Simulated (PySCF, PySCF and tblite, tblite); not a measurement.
# C₇H₈O₂: a path driven as a shift of bonds, and NMR exchange

How fast is a shift of bonds in C₇H₈O₂ (`CC1=CC(OC=O)=CC1`), and when do the exchanging lines merge?

Programs: PySCF 2.14.0 with density-fitted response routines of our own, and tblite 0.8.0. All values are computed, except where a source is named. Atoms count from 0 throughout.

### 1 The starting structure

17 atoms, charge 0, multiplicity 1; geometry from: force field or distance geometry start.

Bonds of the start (Å): C0–C1 1.47, C0–H10 1.10, C0–H11 1.10, C0–H9 1.09, C1–C2 1.35, C1–C8 1.51, C2–C3 1.43, C2–H12 1.07, C3–C7 1.35, C3–O4 1.38, C5–H13 1.11, C5–O6 1.22, C7–C8 1.50, C7–H14 1.07, C8–H15 1.11, C8–H16 1.10, O4–C5 1.36.

### 2 GFN2-xTB relaxation, start minimum

The job: settings as JSON, then the geometry in Å.

```
{"job": {"xc": "GFN2-xTB", "basis": "xTB", "kind": "relax"}, "charge": 0, "multiplicity": 1}
C     -2.702400    -0.501500    -0.036100
C     -1.264100    -0.194600    -0.000600
C     -0.251100    -0.826400    -0.632400
C      0.986000    -0.182600    -0.300500
O      2.144300    -0.697600    -0.855400
C      3.360800    -0.154200    -0.591600
O      3.652200     0.789000     0.132800
C      0.777100     0.827300     0.566400
C     -0.695700     0.919500     0.846800
H     -2.929900    -1.346500    -0.690700
H     -3.271000     0.365800    -0.407100
H     -3.083600    -0.750800     0.966200
H     -0.356000    -1.661200    -1.296900
H      4.121600    -0.725500    -1.159800
H      1.506900     1.487100     0.996500
H     -0.908000     0.768600     1.921600
H     -1.094000     1.895700     0.530700
```

The run is started by

```sh
> OMP_NUM_THREADS=1 python ens_run.py task.json out
```

This one command runs the whole study; its stages follow in the order run.

Log:

```text
step      E/eV     max force
  0    -739.26876    2.481
  1    -739.32962    2.439
  2    -739.36672    0.496
  3    -739.37190    0.243
  4    -739.37475    0.135
  5    -739.37658    0.138
  6    -739.37733    0.062
  7    -739.37790    0.069
  8    -739.37839    0.085
  9    -739.37872    0.063
 10    -739.37892    0.034
 11    -739.37908    0.034
 12    -739.37922    0.033
 13    -739.37930    0.019
 14    -739.37935    0.014
 15    -739.37938    0.015
 16    -739.37940    0.014
 17    -739.37942    0.012
 18    -739.37944    0.010
 19    -739.37946    0.015
 20    -739.37948    0.014
 21    -739.37949    0.009
 22    -739.37950    0.009
 23    -739.37952    0.013
 24    -739.37954    0.013
 25    -739.37955    0.009
 26    -739.37956    0.006
 27    -739.37957    0.005
 28    -739.37957    0.005
 29    -739.37957    0.004
 30    -739.37957    0.004
 31    -739.37957    0.003
 32    -739.37958    0.004
 33    -739.37958    0.003
```

The energy fell by 0.111 eV, and the atoms moved 0.02 Å (root mean square).

### 3 Relaxed scan, to the middle

The job: settings as JSON, then the geometry in Å.

```
{"job": {"xc": "GFN2-xTB", "basis": "xTB", "coordinate": [["d", [15, 8], 1], ["d", [15, 1], -1]], "kind": "drive"}, "charge": 0, "multiplicity": 1}
C     -2.714334    -0.498306    -0.032151
C     -1.258104    -0.203022     0.007826
C     -0.262468    -0.828317    -0.637980
C      0.996161    -0.191137    -0.293376
O      2.162521    -0.679664    -0.850926
C      3.342827    -0.148441    -0.583873
O      3.596303     0.776100     0.129991
C      0.785716     0.823914     0.560842
C     -0.680755     0.909305     0.832541
H     -2.915855    -1.340379    -0.688576
H     -3.270068     0.367207    -0.392363
H     -3.084059    -0.735413     0.965240
H     -0.335413    -1.664441    -1.307446
H      4.102743    -0.717327    -1.150045
H      1.511824     1.481719     0.995164
H     -0.898567     0.779901     1.894445
H     -1.085469     1.880331     0.540777
```

Log:

```text
point  coordinate     E/eV
  0     -0.948     -739.33859
  1     -0.822     -739.22119
  2     -0.691     -739.03350
  3     -0.552     -738.78554
  4     -0.396     -738.49148
  5     -0.217     -738.20362
  6     -0.016     -738.04449
```

The highest point is number 6, 29.8 kcal/mol above the first.

### 4 Relaxed scan, from the middle, back

The job: settings as JSON, then the geometry in Å.

```
{"job": {"xc": "GFN2-xTB", "basis": "xTB", "coordinate": [["d", [15, 8], 1], ["d", [15, 1], -1]], "kind": "drive"}, "charge": 0, "multiplicity": 1}
C     -2.720012    -0.409519    -0.022716
C     -1.248033    -0.170089     0.129846
C     -0.217287    -0.877608    -0.492221
C      0.978178    -0.179601    -0.310302
O      2.166889    -0.695254    -0.810060
C      3.339014    -0.148740    -0.557958
O      3.592284     0.819803     0.097416
C      0.756856     0.993431     0.397968
C     -0.608214     1.049662     0.717633
H     -2.882184    -1.255866    -0.684959
H     -3.206197     0.463247    -0.456534
H     -3.202720    -0.624845     0.929312
H     -0.317484    -1.807764    -1.016233
H      4.107567    -0.758461    -1.068701
H      1.494007     1.724318     0.663837
H     -0.928830    -0.001274     1.375254
H     -1.135347     1.905918     1.096835
```

Log:

```text
point  coordinate     E/eV
  0     -0.209     -738.19470
  1     -0.367     -738.43977
  2     -0.505     -738.69742
  3     -0.630     -738.92970
  4     -0.746     -739.12019
  5     -0.856     -739.25936
  6     -0.963     -739.34851
  7     -1.066     -739.37822
```

### 5 Relaxed scan, from the middle, on

job is that of step 4.

Log:

```text
point  coordinate     E/eV
  0      0.141     -738.05417
  1      0.321     -738.26698
  2      0.471     -738.49680
  3      0.605     -738.71550
  4      0.727     -738.89652
  5      0.842     -739.02771
  6      0.952     -739.10456
  7      1.059     -739.12170
```

### 6 Nudged elastic band, leg 1

The job: settings as JSON, then the geometry in Å.

```
{"job": {"xc": "GFN2-xTB", "basis": "xTB", "kind": "neb"}, "charge": 0, "multiplicity": 1}
C     -2.717732    -0.499653    -0.027559
C     -1.261511    -0.204130     0.010186
C     -0.265773    -0.828537    -0.636276
C      0.992256    -0.189224    -0.293426
O      2.157998    -0.675654    -0.853830
C      3.338175    -0.142986    -0.589269
O      3.592073     0.780319     0.125994
C      0.781475     0.825917     0.560596
C     -0.684762     0.909285     0.833857
H     -2.920833    -1.342122    -0.683029
H     -3.273335     0.366129    -0.387411
H     -3.085783    -0.735696     0.970737
H     -0.337973    -1.665003    -1.305430
H      4.097316    -0.709092    -1.159238
H      1.506857     1.484949     0.994198
H     -0.901562     0.779690     1.895932
H     -1.091356     1.879561     0.542181
```

Log:

```text
image   E - E0 / eV
  0       0.0000
  1       0.5237
  2       8.4029
  3       2.0765
  4       0.3501
  5       0.2547
  6       0.2522
```

The run did not converge, so its numbers are no properties of the molecule.

### 7 Saddle search, leg 1

The job: settings as JSON, then the geometry in Å.

```
{"job": {"xc": "GFN2-xTB", "basis": "xTB", "kind": "saddle"}, "charge": 0, "multiplicity": 1}
C     -2.718158    -0.411128    -0.022034
C     -1.246179    -0.171699     0.130527
C     -0.215434    -0.879217    -0.491539
C      0.980031    -0.181210    -0.309621
O      2.168742    -0.696864    -0.809379
C      3.340868    -0.150350    -0.557277
O      3.594138     0.818193     0.098098
C      0.758710     0.991821     0.398649
C     -0.606360     1.048053     0.718315
H     -2.880330    -1.257476    -0.684278
H     -3.204343     0.461638    -0.455853
H     -3.200866    -0.626454     0.929993
H     -0.315631    -1.809373    -1.015552
H      4.109421    -0.760070    -1.068020
H      1.495861     1.722709     0.664519
H     -0.926977    -0.002883     1.375935
H     -1.133493     1.904309     1.097516
```

Log:

```text
step      E/eV     max force
  0    -738.04449   0.3797
  1    -738.03677   0.1641
  2    -738.03676   0.3584
  3    -738.03914   0.0780
  4    -738.04193   0.0889
  5    -738.04448   0.1217
  6    -738.04721   0.0752
  7    -738.05037   0.1798
  8    -738.04906   0.0411
  9    -738.05154   0.0675
 10    -738.05372   0.0714
 11    -738.05637   0.0397
 12    -738.05919   0.1001
 13    -738.05757   0.0220
 14    -738.05903   0.0373
 15    -738.06040   0.0383
 16    -738.06203   0.0254
 17    -738.06382   0.0593
 18    -738.06264   0.0171
 19    -738.06342   0.0391
 20    -738.06301   0.0147
 21    -738.06346   0.0130
 22    -738.06403   0.0230
 23    -738.06465   0.0217
 24    -738.06555   0.0324
 25    -738.06614   0.0527
 26    -738.06686   0.0171
 27    -738.06757   0.0430
 28    -738.06722   0.0088
 29    -738.06765   0.0168
 30    -738.06792   0.0365
 31    -738.06777   0.0086
 32    -738.06794   0.0081
 33    -738.06815   0.0114
 34    -738.06827   0.0241
 35    -738.06836   0.0204
 36    -738.06842   0.0046
 37    -738.06842   0.0010
lowest wavenumbers (cm-1): -1161.8 14.6 120.8 160.9 174.8 254.9
```

Point group C1; 1 imaginary mode, 1162i cm⁻¹, carried by H15, C1, C8. Steps downhill from it reached both ends.

### 8 DFT refinement, start: B3LYP-D3(BJ)/def2-SVP

The job: settings as JSON, then the geometry in Å.

```
{"job": {"xc": "B3LYP", "basis": "def2-SVP", "kind": "refine"}, "charge": 0, "multiplicity": 1}
C     -2.714334    -0.498306    -0.032151
C     -1.258104    -0.203022     0.007826
C     -0.262468    -0.828317    -0.637980
C      0.996161    -0.191137    -0.293376
O      2.162521    -0.679664    -0.850926
C      3.342827    -0.148441    -0.583873
O      3.596303     0.776100     0.129991
C      0.785716     0.823914     0.560842
C     -0.680755     0.909305     0.832541
H     -2.915855    -1.340379    -0.688576
H     -3.270068     0.367207    -0.392363
H     -3.084059    -0.735413     0.965240
H     -0.335413    -1.664441    -1.307446
H      4.102743    -0.717327    -1.150045
H      1.511824     1.481719     0.995164
H     -0.898567     0.779901     1.894445
H     -1.085469     1.880331     0.540777
```

Log:

```text
step      E/eV     max force
  0    -11474.86811   1.1186
  1    -11474.94122   0.3561
  2    -11474.94335   0.0712
  3    -11474.94304   0.0550
  4    -11474.94351   0.0524
  5    -11474.94353   0.0067
```

Wall time 3.4 min (1 thread of Arm Neoverse N1, shared host); peak memory 0.66 GiB.

Gain 0.075 eV; displacement 0.03 Å root mean square.

**DFT refinement, saddle of leg 1: B3LYP-D3(BJ)/def2-SVP**

The job: settings as JSON, then the geometry in Å.

```
{"job": {"xc": "B3LYP", "basis": "def2-SVP", "kind": "refine"}, "charge": 0, "multiplicity": 1}
C     -2.715779    -0.396996    -0.030796
C     -1.242630    -0.189063     0.136960
C     -0.217572    -0.831007    -0.576758
C      0.971558    -0.144168    -0.356733
O      2.155294    -0.588684    -0.930677
C      3.333584    -0.110576    -0.584419
O      3.596031     0.722062     0.233606
C      0.757880     0.959558     0.466063
C     -0.594281     0.979041     0.808693
H     -2.973051    -1.453150     0.031049
H     -3.028429    -0.031534    -1.007887
H     -3.273860     0.145635     0.728750
H     -0.328052    -1.705106    -1.187660
H      4.095843    -0.630082    -1.195203
H      1.500896     1.656273     0.797554
H     -0.920159    -0.162310     1.369429
H     -1.117275     1.780109     1.298031
```

Log:

```text
step      E/eV     max force
  0    -11473.58260   1.2052
  1    -11473.66575   0.4513
  2    -11473.67376   0.3464
  3    -11473.67850   0.0397
  4    -11473.67920   0.4386
  5    -11473.68049   0.0913
  6    -11473.67919   0.0374
  7    -11473.68028   0.0296
  8    -11473.68136   0.0576
  9    -11473.68074   0.0213
 10    -11473.68139   0.0232
 11    -11473.68193   0.0168
 12    -11473.68249   0.0597
 13    -11473.68217   0.0160
 14    -11473.68247   0.0275
 15    -11473.68275   0.0133
```

Run time: 8.9 min. Hardware: 1 thread of Arm Neoverse N1, shared host; peak memory 0.66 GiB.

Relaxing gained 0.100 eV and moved the atoms by 0.10 Å on average (rms).

### 9 DFT refinement, end: B3LYP-D3(BJ)/def2-SVP

The job: settings as JSON, then the geometry in Å.

```
{"job": {"xc": "B3LYP", "basis": "def2-SVP", "kind": "refine"}, "charge": 0, "multiplicity": 1}
C     -2.520336    -0.188425    -0.204024
C     -1.232099    -0.362089     0.604120
C     -0.150296    -1.069523    -0.148733
C      0.939250    -0.283603    -0.193415
O      2.102005    -0.672231    -0.832067
C      3.213609     0.044759    -0.822017
O      3.426711     1.094995    -0.293805
C      0.677824     0.969440     0.498463
C     -0.576489     0.937020     0.961119
H     -2.934175    -1.158456    -0.467100
H     -2.312835     0.362935    -1.117408
H     -3.256679     0.361351     0.376619
H     -0.258903    -2.046103    -0.578640
H      3.965763    -0.509984    -1.412684
H      1.394780     1.761164     0.600109
H     -1.470598    -0.917522     1.518547
H     -1.082001     1.710025     1.509126
```

Log:

```text
step      E/eV     max force
  0    -11474.66084   1.0305
  1    -11474.72243   0.3495
  2    -11474.73025   0.3620
  3    -11474.73218   0.1748
  4    -11474.73212   0.0559
  5    -11474.73228   0.0849
  6    -11474.73242   0.0428
  7    -11474.73243   0.0036
```

It took 4.7 min on 1 thread of Arm Neoverse N1, shared host; peak memory 0.66 GiB.

Relaxing gained 0.072 eV and moved the atoms by 0.04 Å on average (rms).

### 10 Shieldings, start: PBE0/pcSseg-1

The job: settings as JSON, then the geometry in Å.

```
{"job": {"kind": "nmr", "xc": "PBE0", "basis": "pcSseg-1", "pop": false}, "charge": 0, "multiplicity": 1}
C     -2.729182    -0.507628    -0.039211
C     -1.268156    -0.202377     0.009881
C     -0.257213    -0.827548    -0.636121
C      1.006572    -0.176405    -0.279858
O      2.160047    -0.678031    -0.845083
C      3.377207    -0.155523    -0.596564
O      3.628026     0.773202     0.116101
C      0.803607     0.848606     0.580822
C     -0.677782     0.915886     0.838413
H     -2.940112    -1.359338    -0.702473
H     -3.309257     0.358857    -0.402666
H     -3.123472    -0.750704     0.963183
H     -0.331654    -1.676806    -1.316420
H      4.124342    -0.739663    -1.172885
H      1.551295     1.505241     1.011480
H     -0.917337     0.788488     1.911366
H     -1.103929     1.895772     0.550127
```

Log:

```text
coarse grid: 14736 points
cycle   1  E = -421.2188203103  dE =  1.563e+00  |g| = 8.825e-01  |ddm| = 3.886e+00
cycle   2  E = -420.8599686245  dE =  3.589e-01  |g| = 1.636e+00  |ddm| = 1.662e+00
cycle   3  E = -421.3577275815  dE = -4.978e-01  |g| = 2.944e-01  |ddm| = 1.210e+00
cycle   4  E = -421.3735324305  dE = -1.580e-02  |g| = 8.587e-02  |ddm| = 2.673e-01
cycle   5  E = -421.3746325459  dE = -1.100e-03  |g| = 3.026e-02  |ddm| = 6.213e-02
cycle   6  E = -421.3748193993  dE = -1.869e-04  |g| = 8.499e-03  |ddm| = 2.782e-02
cycle   7  E = -421.3748355327  dE = -1.613e-05  |g| = 3.229e-03  |ddm| = 1.003e-02
cycle   8  E = -421.3748379243  dE = -2.392e-06  |g| = 6.220e-04  |ddm| = 3.182e-03
final grid: 143848 points
cycle   9  E = -421.4497754009  dE = -2.345e-05  |g| = 1.303e-02  |ddm| = 3.656e-02
cycle  10  E = -421.4497362119  dE =  3.919e-05  |g| = 1.974e-02  |ddm| = 2.168e-02
cycle  11  E = -421.4498071990  dE = -7.099e-05  |g| = 2.172e-03  |ddm| = 1.302e-02
cycle  12  E = -421.4498080836  dE = -8.846e-07  |g| = 4.610e-04  |ddm| = 1.596e-03
cycle  13  E = -421.4498081170  dE = -3.336e-08  |g| = 1.695e-04  |ddm| = 4.134e-04
cycle  14  E = -421.4498081224  dE = -5.432e-09  |g| = 5.697e-05  |ddm| = 1.798e-04
cycle  15  E = -421.4498081231  dE = -7.419e-10  |g| = 1.709e-05  |ddm| = 6.326e-05
converged SCF energy = -421.4498081231

GIAO shielding tensors (ppm)
atom      isotropic    diamagn.    paramagn.     s11        s22        s33       span
  0 C      165.436     242.780     -77.344    149.655    160.442    186.211     36.556
  1 C       30.825     264.464    -233.639    -76.605     15.261    153.818    230.423
  2 C       51.502     251.695    -200.193    -41.096     71.931    123.672    164.769
  3 C       25.411     257.949    -232.538    -65.049     59.422     81.859    146.908
  4 O       78.486     401.200    -322.714   -112.377    126.580    221.256    333.633
  5 C       22.516     242.062    -219.546    -84.574     68.952     83.170    167.744
  6 O     -134.611     402.178    -536.789   -436.194   -248.893    281.254    717.448
  7 C       65.062     258.607    -193.545    -14.099     60.464    148.820    162.919
  8 C      138.472     251.549    -113.077    126.581    131.346    157.488     30.906
  9 H       29.008      28.046       0.961     24.547     28.011     34.466      9.919
 10 H       29.138      27.191       1.947     24.879     27.382     35.154     10.274
 11 H       29.138      27.188       1.950     24.878     27.382     35.154     10.276
 12 H       25.026      33.305      -8.279     23.178     24.079     27.820      4.641
 13 H       23.308      23.978      -0.670     18.575     23.537     27.812      9.237
 14 H       24.322      33.559      -9.238     20.138     25.460     27.367      7.229
 15 H       28.299      30.577      -2.278     23.904     27.354     33.637      9.733
 16 H       28.297      30.581      -2.284     23.901     27.358     33.633      9.732
```

Wall time 49 s (1 thread of Arm Neoverse N1, shared host); peak memory 0.85 GiB.

In short: HOMO -6.25 eV, LUMO -0.80 eV; dipole 2.21 D.

### 11 Shieldings, saddle of leg 1: PBE0/pcSseg-1

The job: settings as JSON, then the geometry in Å.

```
{"job": {"kind": "nmr", "xc": "PBE0", "basis": "pcSseg-1", "pop": false}, "charge": 0, "multiplicity": 1}
C     -2.728673    -0.376554    -0.044258
C     -1.247790    -0.184487     0.117648
C     -0.207684    -0.859862    -0.564794
C      0.982318    -0.155913    -0.340375
O      2.166852    -0.650748    -0.854935
C      3.368454    -0.098311    -0.611038
O      3.602331     0.864489     0.062805
C      0.769052     0.966258     0.481572
C     -0.608761     0.984420     0.782202
H     -2.989276    -1.442488    -0.128232
H     -3.084677     0.130657    -0.956370
H     -3.285959     0.044955     0.806548
H     -0.304103    -1.780650    -1.136732
H      4.132090    -0.697476    -1.149779
H      1.525491     1.643277     0.860436
H     -0.920246    -0.158695     1.388287
H     -1.169419     1.771130     1.287017
```

Log:

```text
coarse grid: 14736 points
cycle   1  E = -421.1704093744  dE =  1.713e+00  |g| = 8.929e-01  |ddm| = 3.886e+00
cycle   2  E = -420.8269716524  dE =  3.434e-01  |g| = 1.620e+00  |ddm| = 1.748e+00
cycle   3  E = -421.3147373382  dE = -4.878e-01  |g| = 2.914e-01  |ddm| = 1.224e+00
cycle   4  E = -421.3302414346  dE = -1.550e-02  |g| = 8.517e-02  |ddm| = 2.663e-01
cycle   5  E = -421.3313267834  dE = -1.085e-03  |g| = 3.028e-02  |ddm| = 6.772e-02
cycle   6  E = -421.3315235059  dE = -1.967e-04  |g| = 7.228e-03  |ddm| = 3.019e-02
cycle   7  E = -421.3315354714  dE = -1.197e-05  |g| = 2.549e-03  |ddm| = 1.002e-02
cycle   8  E = -421.3315369519  dE = -1.480e-06  |g| = 6.052e-04  |ddm| = 2.929e-03
final grid: 143848 points
cycle   9  E = -421.4056832502  dE = -3.443e-05  |g| = 1.307e-02  |ddm| = 3.955e-02
cycle  10  E = -421.4056453829  dE =  3.787e-05  |g| = 1.958e-02  |ddm| = 2.277e-02
cycle  11  E = -421.4057154829  dE = -7.010e-05  |g| = 2.135e-03  |ddm| = 1.324e-02
cycle  12  E = -421.4057163337  dE = -8.508e-07  |g| = 4.882e-04  |ddm| = 1.614e-03
cycle  13  E = -421.4057163726  dE = -3.896e-08  |g| = 1.656e-04  |ddm| = 4.412e-04
cycle  14  E = -421.4057163780  dE = -5.390e-09  |g| = 4.025e-05  |ddm| = 1.567e-04
cycle  15  E = -421.4057163784  dE = -3.384e-10  |g| = 1.469e-05  |ddm| = 5.212e-05
converged SCF energy = -421.4057163784

GIAO shielding tensors (ppm)
atom      isotropic    diamagn.    paramagn.     s11        s22        s33       span
  0 C      169.714     241.063     -71.350    158.389    162.642    188.110     29.720
  1 C       88.327     263.655    -175.327     18.936     91.000    155.045    136.109
  2 C       73.332     250.518    -177.187     13.395     56.482    150.118    136.723
  3 C       20.531     257.698    -237.167    -59.074     26.708     93.959    153.033
  4 O       81.859     400.363    -318.504   -103.650    127.390    221.837    325.488
  5 C       23.137     241.715    -218.578    -83.776     68.472     84.715    168.491
  6 O     -124.753     402.318    -527.071   -418.124   -237.758    281.624    699.748
  7 C       73.824     255.482    -181.658     20.184     42.030    159.258    139.074
  8 C       89.426     256.440    -167.014     22.302     99.644    146.333    124.032
  9 H       28.861      27.246       1.616     23.971     27.473     35.140     11.168
 10 H       29.164      27.020       2.144     24.949     26.312     36.232     11.283
 11 H       29.451      27.395       2.057     24.453     28.318     35.582     11.130
 12 H       25.028      33.232      -8.205     21.381     26.179     27.523      6.143
 13 H       23.278      23.830      -0.552     18.267     23.730     27.837      9.570
 14 H       23.826      33.255      -9.429     18.334     25.368     27.776      9.443
 15 H       26.957      28.832      -1.875     16.848     24.202     39.822     22.974
 16 H       25.717      33.034      -7.317     22.233     26.531     28.387      6.154
```

Run time: 49 s. Hardware: 1 thread of Arm Neoverse N1, shared host; peak memory 0.88 GiB.

Key values: HOMO -6.50 eV, LUMO -0.24 eV; dipole 2.88 D.

(Continued in part 2 of 2.)
